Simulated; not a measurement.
# TaOF: properties of a relaxed candidate

The task, for TaOF: see whether it has a gap, which orbitals make up the states near it and how charge is shared.

Program: an electronic-structure code. Level of theory: DFT PBE, scalar-relativistic, plane waves, PAW. These are calculated values, not measurements.

1 further run of the same task is left out (set aside as unsound or not needed).

**1. Starting point**

It takes space group P4_2/mmc (No. 131, tetragonal). Conventional cell: a = 3.751 Å, b = 3.751 Å, c = 5.911 Å, α = 90.00°, β = 90.00°, γ = 90.00°. Ta (site symmetry mmm) has 2 F at 1.88 Å as nearest neighbours. O (site symmetry -4m2) has 4 F at 2.39 Å as nearest neighbours. F (site symmetry mmm) is surrounded by 2 Ta at 1.88 Å.

As a file:

```cif
data_structure
_symmetry_space_group_name_H-M 'P 1'
_symmetry_Int_Tables_number 1
_cell_length_a 3.7513
_cell_length_b 3.7513
_cell_length_c 5.9110
_cell_angle_alpha 90.000
_cell_angle_beta 90.000
_cell_angle_gamma 90.000
_cell_volume 83.18
loop_
_atom_site_label
_atom_site_type_symbol
_atom_site_fract_x
_atom_site_fract_y
_atom_site_fract_z
_atom_site_occupancy
Ta1 Ta 0.50000 0.50000 0.00000 1
Ta2 Ta 0.50000 0.50000 0.50000 1
O1 O 0.00000 0.00000 0.75000 1
O2 O 0.00000 0.00000 0.25000 1
F1 F 0.50000 0.00000 0.50000 1
F2 F 0.00000 0.50000 0.00000 1
```

The cell was relaxed beforehand at this level, from a database cell with other species swapped in; it is a trial structure. At a tolerance of 0.05 Å it has space group P4_2/mmc (No. 131); it has 13.86 Å³/atom, an uncorrected energy of -0.17 eV/atom over the elements.

**2. Electronic structure at the relaxed geometry**

Input file input.yaml:

```yaml
crystal:
  lattice:
    - [3.7513428934, 0.0, 0.0]
    - [0.0, 3.7513428934, 0.0]
    - [0.0, 0.0, 5.9110083862]
  atoms:
    - { symbol: Ta, position: [0.5, 0.5, 0.0] }
    - { symbol: Ta, position: [0.5, 0.5, 0.5] }
    - { symbol: O, position: [0.0, 0.0, 0.75] }
    - { symbol: O, position: [0.0, 0.0, 0.25] }
    - { symbol: F, position: [0.5, 0.0, 0.5] }
    - { symbol: F, position: [0.0, 0.5, 0.0] }
basis:
  ecutwfc: 420
kpoints:
  mp_grid: { grid: [10, 10, 6] }
  band_path:
    path:
      - [[0.0, 0.0, 0.0], [0.0, 0.5, 0.0], [0.5, 0.5, 0.0], [0.0, 0.0, 0.0], [0.0, 0.0, 0.5], [0.0, 0.5, 0.5], [0.5, 0.5, 0.5], [0.0, 0.0, 0.5]]
      - [[0.0, 0.5, 0.0], [0.0, 0.5, 0.5]]
      - [[0.5, 0.5, 0.0], [0.5, 0.5, 0.5]]
    npoints: 14
hamiltonian:
  xc: pbe
scf:
  occupations: { method: gaussian, width: 0.1 }
  n_extra_bands: 15
output:
  forces: true
  stress: true
  eigenvalues: true
  populations: true
  dos: { projected: true, de: 0.02, nscf_kmesh: { grid: [12, 12, 8] } }
  bader: true
  write_density: true
  write_potential: true
  elf: true
  volumetric_format: npy
```

Started as:

```bash
$ dft run input.yaml --threads 1 --pin off --max-ram 2560MiB --backend cpu --events-out ev --progress --plain --runs-dir out
```

What it wrote:

```text
Warning: RAYON_NUM_THREADS=1 ignored (pool sized by the plan → 1); use --threads N
scf.n_extra_bands = 15 over 26 filled bands (N_el = 52.0): the run solves 41 bands
Engine: dft, x86_64-unknown-linux-gnu
Pseudopotentials: kind: paw
Pseudopotential: Ta, paw, valence charge 13, recommended cutoff 420 eV (normal), Ta.paw
Pseudopotential: O, paw, valence charge 6, recommended cutoff 420 eV (normal), O.paw
Pseudopotential: F, paw, valence charge 7, recommended cutoff 420 eV (normal), F.paw
Functional definition: PBE
  parameter kappa = 0.804
  parameter beta = 0.06672455060314922
  exchange = pbe_x(kappa = kappa, mu = beta*pi^2/3)
  correlation = pbe_c(beta = beta)
Crystal: 6 atoms, lattice volume = 83.183 Å³
Basis set: ecut = 420 eV, 1611 PW (Γ), exchange–correlation on 54×54×80 points (8 copies of the dense FFT grid, shifted against one another)
Bands: 41, of which v1, the nominal top of the filled ones, is band 26 counted from 1 (25 counted from 0)
Symmetry: 16 space group operations
Space group: P42/mmc (ITA 131), of the structure as read, at distance tolerance 4.4e-5 Å
k-points: 84 of 600
Non-local potential: Ta, projectors of the file, l = 0: 3, l = 1: 2, l = 2: 2, l = 3: 1
Non-local potential: O, projectors of the file, l = 0: 2, l = 1: 2, l = 2: 1
Non-local potential: F, projectors of the file, l = 0: 2, l = 1: 2, l = 2: 1
PAW form: soft (Blöchl's): semilocal exchange-correlation on the pseudo side does not see the compensation charge
PAW one-centre angular grid: Ta, 590 points (default); XC on 64 Gauss nodes
PAW one-centre angular grid: O, 110 points (default); XC on 64 Gauss nodes
PAW one-centre angular grid: F, 110 points (default); XC on 64 Gauss nodes
Initial density: superposition of atomic densities (neutral atoms: chi_scale 0, normalization atom), corrected by the library's trained network
Initial wavefunctions: pseudopotential atomic-orbital guess
Functional: x = pbe(κ = 0.804, μ = 0.2195149727645171), c = pbe(β = 0.06672455060314922)
SCF iter   1: F=—  HF=-22606.641544 eV  |F-HF|=—  |Δ(HF+E_count)|=         —  Δρ=1.12e-2  dr2=1.01e-1  ethr=1.77e-3  ⟨swp⟩=5.8  Hψ=15259  notcnv=0  defer=64
preconditioner: auto → Kerker (q_TF=auto, 2.523 Å⁻¹)  [metal: Δε(μ)=0.009 eV  Ē_g=11.484 eV  σ=0.100 eV  W_gap=0.05  n_scr=20 (ndim 8)  ℏωp=23.0 eV  f_vac=0.000  D(μ)=3.89/eV (n_scr^D=36)]
SCF iter   2: F=—  HF=-22606.632075 eV  |F-HF|=—  |Δ(HF+E_count)|=   9.47e-3  Δρ=6.38e-3  dr2=3.59e-2  ethr=1.93e-4  ⟨swp⟩=1.0  Hψ=4116  notcnv=0  defer=72
SCF iter   3: F=—  HF=-22606.627343 eV  |F-HF|=—  |Δ(HF+E_count)|=   4.73e-3  Δρ=9.74e-4  dr2=1.23e-3  ethr=6.89e-5  ⟨swp⟩=1.9  Hψ=3814  notcnv=0  defer=72
SCF iter   4: F=—  HF=-22606.627195 eV  |F-HF|=—  |Δ(HF+E_count)|=   1.48e-4  Δρ=2.48e-4  dr2=7.05e-5  ethr=2.37e-6  ⟨swp⟩=2.4  Hψ=4086  notcnv=0  defer=72
SCF iter   5: F=—  HF=-22606.628215 eV  |F-HF|=—  |Δ(HF+E_count)|=   1.02e-3  Δρ=7.56e-5  dr2=4.55e-6  ethr=1.36e-7  ⟨swp⟩=2.0  Hψ=4855  notcnv=0  defer=72
SCF iter   6: F=—  HF=-22606.628217 eV  |F-HF|=—  |Δ(HF+E_count)|=   1.50e-6  Δρ=2.36e-5  dr2=3.33e-7  ethr=8.74e-9  ⟨swp⟩=2.1  Hψ=3848  notcnv=0  defer=72
SCF iter   7: F=-22606.628217 eV  HF=-22606.628217 eV  |F-HF|=6.88e-9  |Δ(HF+E_count)|=   1.27e-7  Δρ=6.65e-6  dr2=3.19e-8  ethr=1.92e-10  ⟨swp⟩=13.1  Hψ=21632  notcnv=0
SCF 1 converged in 7 iterations: F = -22606.628217 eV  dr2 = 3.19e-8
NSCF: frozen V_eff on 129 k-points
NSCF: frozen V_eff on 140 k-points
SCF converged after 7 iterations
Free energy (F): -22606.628217 eV
Harris-Foulkes:  -22606.628217 eV  (|F-HF|=6.88e-9)
Internal energy: -22606.608419 eV  (E = F + TS)
E sigma→0 (E₀):  -22606.618318 eV
Entropy (-TS):   -0.019798 eV (-3.300 meV/atom)
Fermi energy:    10.509364 eV
--- Per-component energies (eV) ---
  E_band       = -480.918231
  E_kinetic    = 1475.599008
  E_local      = -3386.567173  (includes V_loc(G=0)·N_el)
  E_nonlocal   = 272.166136
  E_hartree    = 1185.138478
  E_xc         = -733.794899
  E_vxc        = -787.289611  (∫ρ·V_xc dr)
  E_paw        = -17507.380925  (= ΣΔE_a)
  E_vpaw       = -425.108141  (= ΣTr[D̂ρ^β])
  E_aug_tail   = 0.009200  (compensation charges beyond the density's cutoff)
  E_ewald      = -3911.778244
  E_smearing   = -0.019798  (= −TS)
  E_closure    = 0.000000  (closes the sum)
  Σ components = -22606.628217   (vs F -22606.628217, Δ=0.00e0)
--- Forces (eV/Å), atoms counted from 1 ---
  atom   1  Ta     0.00000000    -0.00000000    -0.00000000
  atom   2  Ta     0.00000000    -0.00000000    -0.00000000
  atom   3  O     -0.00000000     0.00000000    -0.00000000
  atom   4  O      0.00000000     0.00000000     0.00000000
  atom   5  F      0.00000000    -0.00000000    -0.00000000
  atom   6  F      0.00000000     0.00000000     0.00000000
  max |Σ_I F_I| component: 1.11e-28 eV/Å
--- Stress (GPa, compression-positive) ---
        0.030788      -0.000000      -0.000000
       -0.000000       0.030788      -0.000000
       -0.000000      -0.000000      -0.030627
  P = ⅓ Tr σ = 0.0103 GPa (0.103 kbar)
--- Band table (eV; the first three rows and the last of 84) ---
  k-point 0: bands = ["-59.3720", "-59.3419", "-26.3742", "-26.3742", "-25.7620", "-25.7620", "-25.6461", "-25.1093", "-16.9182", "-16.8728", "-6.1698", "-6.0079", "2.5137", "2.5137", "2.7576", "2.7576", "2.7948", "2.9598", "6.6074", "6.6947", "7.6826", "7.6826", "8.8133", "8.8133", "9.1372", "9.8888", "10.5831", "10.6637", "10.8869", "10.8869", "11.1511", "12.4962", "12.4962", "14.2911", "15.2495", "15.6957", "18.5549", "20.9620", "20.9620", "21.5222", "23.1762"]
  k-point 1: bands = ["-59.3699", "-59.3439", "-26.3740", "-26.3740", "-25.7623", "-25.7623", "-25.6115", "-25.1467", "-16.9150", "-16.8757", "-6.1596", "-6.0195", "2.5198", "2.5198", "2.7492", "2.7492", "2.7972", "2.9419", "6.7199", "6.9659", "7.7599", "7.7599", "8.7580", "8.7580", "8.8699", "10.0843", "10.5887", "10.6942", "10.9443", "10.9443", "11.1161", "12.3194", "12.3194", "13.0202", "15.6617", "15.6931", "19.1741", "21.2682", "21.2682", "21.3937", "23.1679"]
  k-point 2: bands = ["-59.3645", "-59.3494", "-26.3735", "-26.3735", "-25.7629", "-25.7629", "-25.5159", "-25.2477", "-16.9066", "-16.8839", "-6.1314", "-6.0506", "2.5339", "2.5339", "2.7309", "2.7309", "2.8123", "2.8977", "7.0339", "7.5740", "7.9551", "7.9551", "8.5808", "8.6096", "8.6096", "10.3539", "10.5728", "10.7791", "11.0224", "11.1103", "11.1103", "11.1691", "11.9254", "11.9254", "15.6989", "15.7716", "20.1359", "21.0965", "21.9569", "21.9569", "23.1121"]
  k-point 83: bands = ["-59.3537", "-59.3537", "-26.8084", "-26.8084", "-25.7923", "-25.7923", "-25.3697", "-25.3697", "-15.1977", "-15.1977", "-6.0907", "-6.0907", "-1.1686", "-1.1686", "1.6704", "1.6704", "2.0346", "2.0346", "7.3289", "7.3289", "8.2258", "8.2258", "9.2536", "9.2536", "9.6494", "9.6494", "11.6422", "11.6422", "12.4739", "12.4739", "12.7453", "12.7453", "12.9481", "12.9481", "15.6212", "15.6212", "20.5403", "20.5403", "22.1573", "22.1573", "25.0618"]
--- Löwdin populations: 6 sites ---
  site symbol       q [e]
     0     Ta     11.9431
     1     Ta     11.9431
     2      O      6.6958
     3      O      6.6958
     4      F      7.2315
     5      F      7.2315
  spilling = 0.004986 (of n_electrons = 52.000000)
--- Bader charges: 6 sites ---
  site symbol  charge [e]  shift [e]
     0     Ta      1.6245     0.0039
     1     Ta      1.6247     0.0039
     2      O     -0.9264     0.0000
     3      O     -0.9264     0.0000
     4      F     -0.6982     0.0039
     5      F     -0.6982     0.0039
  estimated error of the sums over rays = 6.5e-4 e
```

Run time: 59 s. Hardware: 1 thread of Intel Xeon 6975P-C (Granite Rapids), shared host; peak memory 0.61 GiB.

Per atom:

```csv
atom,Löwdin electrons,Bader charge (e),Bader volume (Å³)
Ta1,11.94,+1.62,18.4
Ta2,11.94,+1.62,18.4
O3,6.70,-0.93,14.5
O4,6.70,-0.93,14.5
F5,7.23,-0.70,8.7
F6,7.23,-0.70,8.7
```

The Löwdin counts miss 0.26 of the 52 electrons, which the atomic orbitals do not span, so they are no charges.

From bands.tsv, the levels nearest the Fermi level at the path's corners, in eV from the Fermi level:

| point | band 23 | band 24 | band 25 | band 26 | band 27 | band 28 | band 29 | band 30 |
| --- | --- | --- | --- | --- | --- | --- | --- | --- |
| Γ | -1.70 | -1.70 | -1.37 | -0.62 | 0.07 | 0.15 | 0.38 | 0.38 |
| X | -1.96 | -1.81 | -1.18 | -0.98 | 0.08 | 0.20 | 0.83 | 2.01 |
| M | -2.44 | -1.62 | -0.77 | 0.98 | 0.98 | 1.88 | 1.90 | 2.01 |
| Γ | -1.70 | -1.70 | -1.37 | -0.62 | 0.07 | 0.15 | 0.38 | 0.38 |
| Z | -2.03 | -2.03 | -1.03 | -1.03 | 0.02 | 0.02 | 0.39 | 0.39 |
| R | -1.44 | -1.33 | -0.65 | -0.10 | -0.03 | 0.14 | 0.51 | 0.76 |
| A | -1.26 | -1.26 | -0.86 | -0.86 | 1.13 | 1.13 | 1.97 | 1.97 |
| Z | -2.03 | -2.03 | -1.03 | -1.03 | 0.02 | 0.02 | 0.39 | 0.39 |
| X | -1.96 | -1.81 | -1.18 | -0.98 | 0.08 | 0.20 | 0.83 | 2.01 |
| R | -1.44 | -1.33 | -0.65 | -0.10 | -0.03 | 0.14 | 0.51 | 0.76 |
| M | -2.44 | -1.62 | -0.77 | 0.98 | 0.98 | 1.88 | 1.90 | 2.01 |
| A | -1.26 | -1.26 | -0.86 | -0.86 | 1.13 | 1.13 | 1.97 | 1.97 |

Counts of states by energy window (eV from the Fermi level), total and by projection:

```
from  to  total  Ta 6s  Ta 5d  O 2p  F 2p
  -8  -7   2.67   0.01   0.10  0.10  2.39
  -7  -6   0.00   0.00   0.00  0.00  0.00
  -6  -5   0.00   0.00   0.00  0.00  0.00
  -5  -4   0.84   0.29   0.26  0.25  0.02
  -4  -3   1.91   0.46   0.45  0.91  0.04
  -3  -2   5.78   0.15   1.27  3.98  0.26
  -2  -1   4.31   0.07   1.19  2.80  0.19
  -1   0   3.14   0.15   1.69  1.16  0.07
   0   1   6.20   0.30   4.19  1.45  0.14
   1   2   5.36   0.41   4.02  0.60  0.22
   2   3   3.64   0.20   2.81  0.20  0.30
   3   4   0.48   0.09   0.20  0.02  0.01
   4   5   0.72   0.04   0.11  0.02  0.00
   5   6   1.77   0.15   0.51  0.04  0.03
```

A further 33 or so states lie below the table's range.

Density in a lattice plane of the grid's cell (edges 3.75 and 5.91 Å, at 0.000 of the third edge), which holds O and F.

Ten even steps from ' ' (0.05 e/Å³) to '@' (13.58 e/Å³):
```
                                
                                
....                          ..
==--..                      ..--
++==::                      ::==
==--..                      ..--
....                          ..
              ......            
            ..==**==..          
            --##@@##--          
            ..==**==..          
              ......            
....                          ..
==--..                      ..--
++==::                      ::==
==--..                      ..--
....                          ..
                                
                                
                                
```
Columns run along the first of these edges and rows up along the second, over one cell in 16 and 20 even steps from the bottom left corner. Atoms in the plane (fractional): O at (0.00, 0.75), O at (0.00, 0.25), F at (0.50, 0.50).

ELF in the same plane.

Ten even steps from ' ' (0.02) to '@' (0.85):
```
::::......::::------::::......::
%%%%##++--::::::::::::::--++##%%
@@@@@@%%++--..........--++%%@@@@
##%%@@@@**--..      ..--**@@@@%%
==**%%%%**::          ::**%%%%**
##%%@@%%==              ==%%@@%%
@@@@%%++..  ::==++==::  ..++%%@@
%%##==..  --##@@@@@@##--  ..==##
::..    ::##@@%%##%%@@##::    ..
        ==%%@@**==**@@%%==      
::..    ::##@@%%##%%@@##::    ..
%%##==..  --##@@@@@@##--  ..==##
@@@@%%++..  ::==++==::  ..++%%@@
##%%@@%%==              ==%%@@%%
==**%%%%**::          ::**%%%%**
##%%@@@@**--..      ..--**@@@@%%
@@@@@@%%++--..........--++%%@@@@
%%%%##++--::::::::::::::--++##%%
::::......::::------::::......::
        ....--======--....      
```
Columns run along the first of these edges and rows up along the second, over one cell in 16 and 20 even steps from the bottom left corner. Atoms in the plane (fractional): O at (0.00, 0.75), O at (0.00, 0.25), F at (0.50, 0.50).

Both are smooth fields of the valence electrons: close to the nuclei they are not physical.

Maxima of ELF outside the ion cores: 0.85 beside O, off the lines to its neighbours, 0.7 Å from O; 0.85 in the shell around O, 0.6 Å from O; 0.81 in the shell around F, 0.5 Å from F.

**3. A run with other settings**

Input file input.yaml:

```yaml
crystal:
  lattice:
    - [3.7513428934, 0.0, 0.0]
    - [0.0, 3.7513428934, 0.0]
    - [0.0, 0.0, 5.9110083862]
  atoms:
    - { symbol: Ta, position: [0.5, 0.5, 0.0] }
    - { symbol: Ta, position: [0.5, 0.5, 0.5] }
    - { symbol: O, position: [0.0, 0.0, 0.75] }
    - { symbol: O, position: [0.0, 0.0, 0.25] }
    - { symbol: F, position: [0.5, 0.0, 0.5] }
    - { symbol: F, position: [0.0, 0.5, 0.0] }
basis:
  ecutwfc: 420
kpoints:
  mp_grid: { grid: [10, 10, 6] }
hamiltonian:
  xc: pbe
scf:
  occupations: { method: gaussian, width: 0.1 }
  convergence: { dr2_threshold: 1.0e-20 }
  max_iter: 75
output:
  forces: true
  eigenvalues: true
  stress: true
```

Started as:

```bash
$ dft run input.yaml --threads 1 --pin off --max-ram 2560MiB --backend cpu --events-out ev --progress --plain --runs-dir out
```

What it wrote, cut to the lines that bear on the results:

```text
Warning: RAYON_NUM_THREADS=1 ignored (pool sized by the plan → 1); use --threads N
[...]
Pseudopotentials: kind: paw
Pseudopotential: Ta, paw, valence charge 13, recommended cutoff 420 eV (normal), Ta.paw
Pseudopotential: O, paw, valence charge 6, recommended cutoff 420 eV (normal), O.paw
Pseudopotential: F, paw, valence charge 7, recommended cutoff 420 eV (normal), F.paw
Functional definition: PBE
[...]
Crystal: 6 atoms, lattice volume = 83.183 Å³
Basis set: ecut = 420 eV, 1611 PW (Γ), exchange–correlation on 54×54×80 points (8 copies of the dense FFT grid, shifted against one another)
Bands: 32, of which v1, the nominal top of the filled ones, is band 26 counted from 1 (25 counted from 0)
Symmetry: 16 space group operations
Space group: P42/mmc (ITA 131), of the structure as read, at distance tolerance 4.4e-5 Å
k-points: 84 of 600
[...]
SCF iter  18: F=-22606.628217 eV  HF=-22606.628217 eV  |F-HF|=0.00e0  |Δ(HF+E_count)|=  3.64e-12  Δρ=1.06e-12  dr2=7.01e-22  ethr=1.00e-12  ⟨swp⟩=2.9  Hψ=3613  notcnv=0
[...]
SCF converged after 18 iterations
Free energy (F): -22606.628217 eV
[...]
E sigma→0 (E₀):  -22606.618318 eV
Entropy (-TS):   -0.019798 eV (-3.300 meV/atom)
Fermi energy:    10.509399 eV
[...]
--- Forces (eV/Å), atoms counted from 1 ---
  atom   1  Ta     0.00000000    -0.00000000    -0.00000000
  atom   2  Ta     0.00000000    -0.00000000    -0.00000000
  atom   3  O     -0.00000000     0.00000000    -0.00000000
  atom   4  O      0.00000000     0.00000000     0.00000000
  atom   5  F      0.00000000    -0.00000000    -0.00000000
  atom   6  F      0.00000000     0.00000000     0.00000000
[...]
--- Stress (GPa, compression-positive) ---
        0.031005      -0.000000      -0.000000
       -0.000000       0.031005      -0.000000
       -0.000000      -0.000000      -0.030505
  P = ⅓ Tr σ = 0.0105 GPa (0.105 kbar)
--- Band table (eV; the first three rows and the last of 84) ---
[...]
```

It took 9.7 s on 1 thread of Intel Xeon 6975P-C (Granite Rapids), shared host; peak memory 0.49 GiB.

**4. Can this result be trusted?**

The run converged and reported no error. Convergence says nothing about whether the input makes sense.

The suspect setting: scf.convergence.dr2_threshold is 1.0e-20. The risk: threshold needlessly tight. No harm here: the energy lies within 1 meV an atom of the sound run's.

To undo it: delete scf.convergence.dr2_threshold (the default then holds).

| run | ending | energy change | pressure (GPa) | gap (eV) | force (eV/Å) | cycles | time |
| --- | --- | --- | --- | --- | --- | --- | --- |
| step 2 | converged | 0 | 0.0 | 0.00 | 0.00 | 7 | 59 s |
| altered | converged | 0.0 meV/atom | 0.0 | 0.00 | 0.00 | 18 | 9.7 s |

The changed convergence setting doesn't alter the result here (within 0.5 meV/atom).

**5. Results**

```
                 quantity                         value
                      gap                  none (metal)
states at the Fermi level          5.31 per eV per cell
            Bader charges  Ta +1.62, O -0.93, F -0.70 e
```

In words: Bands cross the Fermi level: a metal at this level of theory. Of the projected weight within 0.25 eV of the Fermi level, the largest part is Ta 5d (66 %) and O 2p (23 %). Charge transfer between the atoms is strong (Bader charges up to 1.6 e). These runs have no spin-orbit coupling; with Ta it would split and shift bands.
